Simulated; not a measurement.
**The first electron to leave Fl⁶⁺**

Fl⁶⁺ stands in [Rn] 5f14 6d8. From which sub-shell is an electron easiest to take? Each removal is a run of its own. The parent's configuration is the lowest that an earlier search found at this level.

Method: scalar-relativistic Kohn-Sham, r2SCAN, spin-polarised, spherical densities, finite nucleus; open shells are filled with parallel spins first. Code: a radial shooting solver on a logarithmic mesh, Libxc functionals.

1 further run of the same task is left out (set aside as unsound or not needed).

## Step 1: The system

| Item | Value |
| --- | --- |
| element | flerovium (Z = 114) |
| charge | +6 |
| electrons | 108 |
| configuration | [Rn] 5f14 6d8 |
| nuclear rms radius | 6.1036 fm |

Outer shells as boxes (Hund's rule):

Fl⁶⁺
```
[Rn] core
5f [↑↓][↑↓][↑↓][↑↓][↑↓][↑↓][↑↓]
6d [↑↓][↑↓][↑↓][↑ ][↑ ]
```

In the logs a row gives level, spin channel, occupation and eigenvalue; Etot, Ekin, Encl (electron-nucleus), Eh (Hartree) and Exc are energies, all in hartree; err is the last residual, it the number of iterations.

## Step 2: The parent, Fl⁶⁺

From an earlier run at this level the parent has E = -49228.440237 hartree and these outer levels (eV):

| level | occupation | energy (eV) |
| --- | --- | --- |
| 6s up | 1 | -237.30 |
| 6s down | 1 | -236.54 |
| 5f up | 7 | -172.97 |
| 5f down | 7 | -172.62 |
| 6p up | 3 | -151.34 |
| 6p down | 3 | -149.77 |
| 6d up | 5 | -86.322 |
| 6d down | 3 | -84.367 |

## Step 3: Remove 6d: [Rn] 5f14 6d7

Input:

```text
Z 114
configuration [Rn] 5f14 6d7
relativity scalar-relativistic
functional r2scan,r2scan
spin polarised
nucleus finite rms 6.1036 fm
c 137.035999084
```

Standard output:

```text
1s      1   1.0000       -7427.73560223
2s      1   1.0000       -1530.35723306
2p      1   3.0000       -1134.99160296
3s      1   1.0000        -415.27523196
3p      1   3.0000        -309.88509354
3d      1   5.0000        -248.17369043
4s      1   1.0000        -122.52074870
4p      1   3.0000         -88.39995799
4d      1   5.0000         -64.84488244
4f      1   7.0000         -43.34248157
5s      1   1.0000         -34.91114537
5p      1   3.0000         -23.58511041
5d      1   5.0000         -14.92201835
5f      1   7.0000          -7.00425126
6s      1   1.0000          -9.36248507
6p      1   3.0000          -6.18772658
6d      1   5.0000          -3.75479981
1s      2   1.0000       -7427.73601632
2s      2   1.0000       -1530.34791341
2p      2   3.0000       -1134.98273956
3s      2   1.0000        -415.27315253
3p      2   3.0000        -309.88291854
3d      2   5.0000        -248.16771094
4s      2   1.0000        -122.51415195
4p      2   3.0000         -88.39598269
4d      2   5.0000         -64.83898410
4f      2   7.0000         -43.33589864
5s      2   1.0000         -34.89167286
5p      2   3.0000         -23.56957311
5d      2   5.0000         -14.90896370
5f      2   7.0000          -6.98349478
6s      2   1.0000          -9.31803999
6p      2   3.0000          -6.09516703
6d      2   2.0000          -3.63804478
Etot -49225.07422379105
Ekin 66231.17738785298
Encl -131793.06976302568
Eh 17039.192648353564
Exc -702.3744969719181
err 9.542373843054823e-06
it 11
```

E − E(parent) = 91.594 eV.

## Step 4: Remove 6p: [Hg] 5f14 6p5 6d8

Settings, as their differences from step 3:

```diff
@@ -1,3 +1,3 @@
 Z 114
-configuration [Rn] 5f14 6d7
+configuration [Hg] 5f14 6p5 6d8
 relativity scalar-relativistic
```

Standard output:

```text
1s      1   1.0000       -7427.87851206
2s      1   1.0000       -1530.47719963
2p      1   3.0000       -1135.11157868
3s      1   1.0000        -415.38961273
3p      1   3.0000        -309.99945809
3d      1   5.0000        -248.28662375
4s      1   1.0000        -122.63479192
4p      1   3.0000         -88.51381406
4d      1   5.0000         -64.95833523
4f      1   7.0000         -43.45585587
5s      1   1.0000         -35.02335298
5p      1   3.0000         -23.69596225
5d      1   5.0000         -15.03151672
5f      1   7.0000          -7.10944945
6s      1   1.0000          -9.45826675
6p      1   3.0000          -6.26115135
6d      1   5.0000          -3.79917546
1s      2   1.0000       -7427.87286461
2s      2   1.0000       -1530.46887056
2p      2   3.0000       -1135.10201326
3s      2   1.0000        -415.38588886
3p      2   3.0000        -309.99579637
3d      2   5.0000        -248.27997391
4s      2   1.0000        -122.62574340
4p      2   3.0000         -88.50722486
4d      2   5.0000         -64.94986669
4f      2   7.0000         -43.44692072
5s      2   1.0000         -34.99743053
5p      2   3.0000         -23.67609177
5d      2   5.0000         -15.01266720
5f      2   7.0000          -7.07944929
6s      2   1.0000          -9.38243181
6p      2   2.0000          -6.14885785
6d      2   3.0000          -3.69122344
Etot -49222.62208982935
Ekin 66227.98370629392
Encl -131776.49732699542
Eh 17028.004961340113
Exc -702.1134304679554
err 7.757757514358424e-06
it 11
```

E − E(parent) = 158.32 eV.

## Step 5: Remove 5f: [Rn] 5f13 6d8

Settings, as their differences from step 4:

```diff
@@ -1,3 +1,3 @@
 Z 114
-configuration [Hg] 5f14 6p5 6d8
+configuration [Rn] 5f13 6d8
 relativity scalar-relativistic
```

Standard output:

```text
1s      1   1.0000       -7428.11127556
2s      1   1.0000       -1530.75150733
2p      1   3.0000       -1135.38714076
3s      1   1.0000        -415.71108156
3p      1   3.0000        -310.32229797
3d      1   5.0000        -248.60880517
4s      1   1.0000        -122.93913303
4p      1   3.0000         -88.81179890
4d      1   5.0000         -65.25613618
4f      1   7.0000         -43.76279298
5s      1   1.0000         -35.30507321
5p      1   3.0000         -23.95916510
5d      1   5.0000         -15.27073258
5f      1   7.0000          -7.31076922
6s      1   1.0000          -9.56617337
6p      1   3.0000          -6.31794439
6d      1   5.0000          -3.82420521
1s      2   1.0000       -7428.11152694
2s      2   1.0000       -1530.74476681
2p      2   3.0000       -1135.38044739
3s      2   1.0000        -415.69440047
3p      2   3.0000        -310.30287773
3d      2   5.0000        -248.59044594
4s      2   1.0000        -122.92682214
4p      2   3.0000         -88.80542860
4d      2   5.0000         -65.24666072
4f      2   7.0000         -43.74520045
5s      2   1.0000         -35.25614260
5p      2   3.0000         -23.90170201
5d      2   5.0000         -15.21208259
5f      2   6.0000          -7.25053729
6s      2   1.0000          -9.50625719
6p      2   3.0000          -6.24249282
6d      2   3.0000          -3.74311368
Etot -49221.64582118272
Ekin 66228.6451844447
Encl -131750.8557325648
Eh 17002.174639728455
Exc -701.6099127910622
err 8.339903124507798e-06
it 11
```

E − E(parent) = 184.89 eV.

## Step 6: Remove 6s: [Xe] 4f14 5d10 5f14 6s1 6p6 6d8

Settings, as their differences from step 5:

```diff
@@ -1,3 +1,3 @@
 Z 114
-configuration [Rn] 5f13 6d8
+configuration [Xe] 4f14 5d10 5f14 6s1 6p6 6d8
 relativity scalar-relativistic
```

Standard output:

```text
1s      1   1.0000       -7427.99852565
2s      1   1.0000       -1530.58623121
2p      1   3.0000       -1135.21870353
3s      1   1.0000        -415.49565675
3p      1   3.0000        -310.10522395
3d      1   5.0000        -248.39237014
4s      1   1.0000        -122.74157128
4p      1   3.0000         -88.62037421
4d      1   5.0000         -65.06488419
4f      1   7.0000         -43.56231501
5s      1   1.0000         -35.12681349
5p      1   3.0000         -23.79799059
5d      1   5.0000         -15.13082971
5f      1   7.0000          -7.19968131
6s      1   1.0000          -9.52551896
6p      1   3.0000          -6.30039602
6d      1   5.0000          -3.81638325
1s      2   1.0000       -7427.99055847
2s      2   1.0000       -1530.57516619
2p      2   3.0000       -1135.20829489
3s      2   1.0000        -415.48967043
3p      2   3.0000        -310.09936973
3d      2   5.0000        -248.38333618
4s      2   1.0000        -122.72770507
4p      2   3.0000         -88.60799556
4d      2   5.0000         -65.05014034
4f      2   7.0000         -43.54811191
5s      2   1.0000         -35.09826061
5p      2   3.0000         -23.77227331
5d      2   5.0000         -15.09872499
5f      2   7.0000          -7.15427662
6s      2   0.0000          -9.42503680
6p      2   3.0000          -6.19423206
6d      2   3.0000          -3.72666320
Etot -49219.394109169065
Ekin 66220.45785888913
Encl -131756.11335729525
Eh 17018.18687128886
Exc -701.9254820518029
err 6.7785285548560424e-06
it 11
```

E − E(parent) = 246.16 eV.

## Step 7: What came out

```csv
case,final configuration,Δ-SCF (eV),−ε of the level emptied (eV)
remove 6d,[Rn] 5f14 6d7,91.594,84.367
remove 6p,[Hg] 5f14 6p5 6d8,158.32,149.77
remove 5f,[Rn] 5f13 6d8,184.89,172.62
remove 6s,[Xe] 4f14 5d10 5f14 6s1 6p6 6d8,246.16,236.54
```

In words: Removal from 6d costs least (91.594 eV), ahead of 6p (158.32 eV). 6d is also the highest occupied level of the parent.

Run times: 5 timed runs behind this needed 0.4 to 0.42 s of wall time each (median 0.41 s), on one thread (processor not recorded).
